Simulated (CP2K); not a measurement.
# CH7GeNS (SMILES C[NH][GeH2][SH]), step by step

Aim: a geometry optimisation (AM1), then a structure relaxation of CH7GeNS. 

The results are computed with CP2K 2026.2.

2 further runs of the same task are left out: 2 set aside as unsound or not needed.

## (1) The structure to begin with

CH7GeNS has 11 atoms, charge 0, and is taken as a singlet. SMILES: `C[NH][GeH2][SH]`. The shape comes from GFN2-xTB, which is rough for such elements, and wasn't checked as a minimum. This is one conformer, not always the lowest. The run starts from this shape.

Bond lengths: C1–N2 1.453 Å, N2–Ge3 1.813 Å, Ge3–S4 2.229 Å, C1–H5 1.096 Å, C1–H6 1.091 Å, C1–H7 1.090 Å, N2–H8 1.011 Å, Ge3–H9 1.506 Å, Ge3–H10 1.500 Å, S4–H11 1.328 Å. Some angles: C1–N2–Ge3 121.8°, N2–Ge3–S4 115.3°, C1–N2–H8 110.9°, Ge3–N2–H8 116.3°, N2–C1–H5 113.2°, N2–C1–H6 109.7°, N2–C1–H7 108.4°, N2–Ge3–H9 105.1°, N2–Ge3–H10 106.6°, S4–Ge3–H9 111.5°.

## (2) A structure relaxation at AM1 (run 1)

Contents of molecule.xyz:

```xyz
11

C     -0.401290     1.498200    -0.446570
N     -0.388250     0.517490     0.625160
Ge     0.753220    -0.890980     0.617040
S      0.593210    -2.238720    -1.151220
H     -0.958540     1.166070    -1.329790
H     -0.841690     2.429600    -0.088460
H      0.627690     1.693880    -0.746770
H     -1.325710     0.333520     0.956440
H      0.473540    -1.629150     1.899390
H      2.139390    -0.319020     0.573350
H     -0.671580    -2.560890    -0.908580
```

Contents of run.inp:

```
&GLOBAL
    PROJECT run
    RUN_TYPE GEO_OPT
    PRINT_LEVEL LOW
&END GLOBAL

# ionic moves
&MOTION
    &GEO_OPT
        OPTIMIZER LBFGS
        MAX_ITER 100
        MAX_FORCE 4.5E-04
        RMS_FORCE 3.0E-04
    &END GEO_OPT
    &PRINT
        &TRAJECTORY
            &EACH
                GEO_OPT 1
            &END EACH
        &END TRAJECTORY
        &FORCES ON
            &EACH
                GEO_OPT 1
            &END EACH
        &END FORCES
        &RESTART OFF
        &END RESTART
        &RESTART_HISTORY OFF
        &END RESTART_HISTORY
    &END PRINT
&END MOTION

&FORCE_EVAL
    METHOD QUICKSTEP
    &DFT
        # Quickstep
        &QS
            METHOD AM1
            EPS_DEFAULT 1.0E-10
            &SE
                &COULOMB
                    CUTOFF [angstrom] 50
                    RC_RANGE [angstrom] 0
                &END COULOMB
                &EXCHANGE
                    CUTOFF [angstrom] 50
                    RC_RANGE [angstrom] 0
                &END EXCHANGE
            &END SE
        &END QS
        # isolated system
        &POISSON
            PERIODIC NONE
            POISSON_SOLVER ANALYTIC
        &END POISSON
        &SCF
            SCF_GUESS ATOMIC
            EPS_SCF 1.0E-07
            MAX_SCF 100
            ADDED_MOS 2
            &DIAGONALIZATION
                ALGORITHM STANDARD
            &END DIAGONALIZATION
            &MIXING
                METHOD DIRECT_P_MIXING
                ALPHA 0.4
            &END MIXING
        &END SCF
        &PRINT
            &MOMENTS
                PERIODIC F
                REFERENCE COM
                MAX_MOMENT 1
            &END MOMENTS
            &MULLIKEN OFF
            &END MULLIKEN
            &HIRSHFELD OFF
            &END HIRSHFELD
        &END PRINT
    &END DFT
    # structure
    &SUBSYS
        &CELL
            ABC 19.5 21 19.2
            PERIODIC NONE
        &END CELL
        &TOPOLOGY
            COORD_FILE_NAME molecule.xyz
            COORD_FILE_FORMAT XYZ
            &CENTER_COORDINATES
            &END CENTER_COORDINATES
        &END TOPOLOGY
    &END SUBSYS
&END FORCE_EVAL
```

Command:

```bash
$ OMP_NUM_THREADS=1 cp2k.psmp -i run.inp > run.out 2>&1
```

Output:

```text
CP2K| version string:                                       CP2K version 2026.2
[...]
 GLOBAL| Method name                                                        CP2K
[...]
 GLOBAL| Run type                                                        GEO_OPT
[...]
                             - Atoms:                                         11
[...]
                             - Spherical basis functions:                     23
[...]
 Number of electrons:                                                         26
[...]
     1 P_Mix/Diag. 0.40E+00    0.0     0.86966313       -20.3342642020 -2.03E+01
[...]
  *** SCF run converged in    26 steps ***
[...]
 ENERGY| Total FORCE_EVAL ( QS ) energy [hartree]            -26.012431121292714
[...]
 OPT| Step number                                                              1
[...]
 OPT| Total energy [hartree]                                      -26.0177608429
[...]
 OPT| Step number                                                             56
[...]
 OPT| Total energy [hartree]                                      -26.0225748045
[...]
 OPT| Step number                                                             57
[...]
 OPT| Total energy [hartree]                                      -26.0225789440
[...]
 ***                    GEOMETRY OPTIMIZATION COMPLETED                      ***
[...]
    13 DIIS/Diag.  0.49E-07    0.0     0.00000007       -26.0225789440 -5.68E-14
  *** SCF run converged in    13 steps ***
  Core-core repulsion energy [eV]:                           1535.33974617192143
  Core Hamiltonian energy [eV]:                             -1113.46862620398770
  Two-electron integral energy [eV]:                        -2259.96300910327545
  Electronic energy [eV]:                                   -2243.45013075562565
  Total energy [eV]:                                         -708.11038458370410
  Atomic reference energy [eV]:                               708.32579255295093
  Heat of formation [kcal/mol]:                                 4.96742617175785
[...]
 SE_DIPOLE| Moment [Debye]          1.31506623      -3.03286194      -2.19038732
 SE_DIPOLE| Derivative [a.u.]       0.00000000       0.00000000       0.00000000
 ENERGY| Total FORCE_EVAL ( QS ) energy [hartree]            -26.022578944036042
[...]
```

Wall time 1.5 s (1 thread of Arm Neoverse V2, shared host).

The path in brief:

```csv
step,energy from the first frame kept (eV),largest force (eV/Å)
1,0.0000,0.9484
4,-0.0853,0.8479
7,-0.1043,0.3324
10,-0.1121,0.0881
13,-0.1147,0.2702
16,-0.1191,0.1879
19,-0.1214,0.0734
22,-0.1228,0.0819
25,-0.1241,0.0805
28,-0.1246,0.0365
31,-0.1254,0.1505
34,-0.1264,0.0377
37,-0.1273,0.0428
40,-0.1280,0.0703
43,-0.1288,0.0666
46,-0.1296,0.0364
49,-0.1302,0.0341
52,-0.1306,0.0694
55,-0.1310,0.0296
58,-0.1311,0.0214
```

After the run. Bond lengths: C1–N2 1.411 Å, N2–Ge3 1.805 Å, Ge3–S4 2.331 Å, C1–H5 1.128 Å, C1–H6 1.126 Å, C1–H7 1.125 Å, N2–H8 0.982 Å, Ge3–H9 1.546 Å, Ge3–H10 1.544 Å, S4–H11 1.324 Å. Some angles: C1–N2–Ge3 123.0°, N2–Ge3–S4 108.2°, C1–N2–H8 116.3°, Ge3–N2–H8 120.5°, N2–C1–H5 111.5°, N2–C1–H6 111.2°, N2–C1–H7 110.4°, N2–Ge3–H9 108.0°, N2–Ge3–H10 110.3°, S4–Ge3–H9 107.7°.

## (3) A structure relaxation at AM1 (run 2)

Changes to molecule.xyz since step 2:

```diff
@@ -6,5 +6,5 @@
 S      0.593210    -2.238720    -1.151220
-H     -0.958540     1.166070    -1.329790
-H     -0.841690     2.429600    -0.088460
-H      0.627690     1.693880    -0.746770
+H      0.600049     1.752914    -0.811749
+H     -0.990458     1.121514    -1.283642
+H     -0.869929     2.408738    -0.074402
 H     -1.325710     0.333520     0.956440
```

Contents of qs.inp:

```
&GLOBAL
  PROJECT qs
  RUN_TYPE GEO_OPT
  PRINT_LEVEL LOW
&END GLOBAL

&FORCE_EVAL
  METHOD Quickstep
  &DFT
    # Quickstep
    &QS
      METHOD AM1
      EPS_DEFAULT 1.0E-10
      &SE
        &COULOMB
          CUTOFF [angstrom] 50
          RC_RANGE [angstrom] 0
        &END COULOMB
        &EXCHANGE
          CUTOFF [angstrom] 50
          RC_RANGE [angstrom] 0
        &END EXCHANGE
      &END SE
    &END QS
    &POISSON
      PERIODIC NONE
      POISSON_SOLVER ANALYTIC
    &END POISSON
    # self-consistent field
    &SCF
      SCF_GUESS ATOMIC
      EPS_SCF 1.0E-07
      MAX_SCF 100
      ADDED_MOS 2
      &DIAGONALIZATION
        ALGORITHM STANDARD
      &END DIAGONALIZATION
      &MIXING
        METHOD DIRECT_P_MIXING
        ALPHA 0.4
      &END MIXING
    &END SCF
    # extra output
    &PRINT
      &MOMENTS
        PERIODIC F
        REFERENCE COM
        MAX_MOMENT 1
      &END MOMENTS
      &MULLIKEN OFF
      &END MULLIKEN
      &HIRSHFELD OFF
      &END HIRSHFELD
    &END PRINT
  &END DFT
  &SUBSYS
    # vacuum box
    &CELL
      ABC 19.5 21 19.2
      PERIODIC NONE
    &END CELL
    &TOPOLOGY
      COORD_FILE_NAME molecule.xyz
      COORD_FILE_FORMAT XYZ
      &CENTER_COORDINATES
      &END CENTER_COORDINATES
    &END TOPOLOGY
  &END SUBSYS
&END FORCE_EVAL

# ionic moves
&MOTION
  &GEO_OPT
    OPTIMIZER LBFGS
    MAX_ITER 100
    MAX_FORCE 4.5E-04
    RMS_FORCE 3.0E-04
  &END GEO_OPT
  # extra output
  &PRINT
    &TRAJECTORY
      &EACH
        GEO_OPT 1
      &END EACH
    &END TRAJECTORY
    &FORCES ON
      &EACH
        GEO_OPT 1
      &END EACH
    &END FORCES
    &RESTART OFF
    &END RESTART
    &RESTART_HISTORY OFF
    &END RESTART_HISTORY
  &END PRINT
&END MOTION
```

Command:

```bash
$ OMP_NUM_THREADS=1 cp2k.psmp qs.inp > qs.out
```

Output:

```text
CP2K| version string:                                       CP2K version 2026.2
[...]
 GLOBAL| Method name                                                        CP2K
[...]
 GLOBAL| Run type                                                        GEO_OPT
[...]
                             - Atoms:                                         11
[...]
                             - Spherical basis functions:                     23
[...]
 Number of electrons:                                                         26
[...]
     1 P_Mix/Diag. 0.40E+00    0.0     0.86958583       -20.3343334529 -2.03E+01
[...]
  *** SCF run converged in    26 steps ***
[...]
 ENERGY| Total FORCE_EVAL ( QS ) energy [hartree]            -26.011836758731498
[...]
 OPT| Step number                                                              1
[...]
 OPT| Total energy [hartree]                                      -26.0168920620
[...]
 OPT| Step number                                                             61
[...]
 OPT| Total energy [hartree]                                      -26.0225886226
[...]
 OPT| Step number                                                             62
[...]
 OPT| Total energy [hartree]                                      -26.0225897900
[...]
 ***                    GEOMETRY OPTIMIZATION COMPLETED                      ***
[...]
    15 DIIS/Diag.  0.35E-07    0.0     0.00000007       -26.0225897900 -4.97E-14
  *** SCF run converged in    15 steps ***
  Core-core repulsion energy [eV]:                           1534.90710115728189
  Core Hamiltonian energy [eV]:                             -1113.48324063972564
  Two-electron integral energy [eV]:                        -2259.06908047255183
  Electronic energy [eV]:                                   -2243.01778087600132
  Total energy [eV]:                                         -708.11067971871955
  Atomic reference energy [eV]:                               708.32579255295093
  Heat of formation [kcal/mol]:                                 4.96062019607774
[...]
 SE_DIPOLE| Moment [Debye]          1.33317265      -3.02360904      -2.17991921
 SE_DIPOLE| Derivative [a.u.]       0.00000000       0.00000000       0.00000000
 ENERGY| Total FORCE_EVAL ( QS ) energy [hartree]            -26.022589790048762
[...]
```

Wall time 1.6 s (1 thread of Arm Neoverse V2, shared host).

Steps, from the record of the run:

```csv
step,energy from the first frame kept (eV),largest force (eV/Å)
1,0.0000,0.9123
4,-0.0960,1.0847
7,-0.1223,0.3760
10,-0.1322,0.0786
13,-0.1362,0.2735
16,-0.1425,0.1978
19,-0.1443,0.0528
22,-0.1454,0.1013
25,-0.1467,0.0548
28,-0.1476,0.0317
31,-0.1483,0.0742
34,-0.1492,0.0764
37,-0.1504,0.0558
40,-0.1511,0.0479
43,-0.1524,0.0869
46,-0.1529,0.0401
49,-0.1539,0.0812
52,-0.1543,0.0581
55,-0.1547,0.0319
58,-0.1549,0.0147
61,-0.1550,0.0341
63,-0.1550,0.0205
```

After the run. Bond lengths: C1–N2 1.411 Å, N2–Ge3 1.806 Å, Ge3–S4 2.332 Å, C1–H5 1.125 Å, C1–H6 1.128 Å, C1–H7 1.126 Å, N2–H8 0.982 Å, Ge3–H9 1.546 Å, Ge3–H10 1.545 Å, S4–H11 1.324 Å. Some angles: C1–N2–Ge3 122.7°, N2–Ge3–S4 108.6°, C1–N2–H8 116.5°, Ge3–N2–H8 120.6°, N2–C1–H5 110.5°, N2–C1–H6 111.4°, N2–C1–H7 111.3°, N2–Ge3–H9 107.8°, N2–Ge3–H10 110.1°, S4–Ge3–H9 107.8°.

## (4) Summary of results

| quantity | value |
| --- | --- |
| run 1, AM1: total energy at the end | -26.02258 Eh |
| run 1, AM1: dipole moment | 3.97 D |
| run 1, AM1: heat of formation | 5.0 kcal/mol |
| run 2, AM1: total energy at the end | -26.02259 Eh |
| run 2, AM1: dipole moment | 3.96 D |

The optimisation (run 1, AM1) took 57 steps. The optimisation (run 2, AM1) took 62 steps.
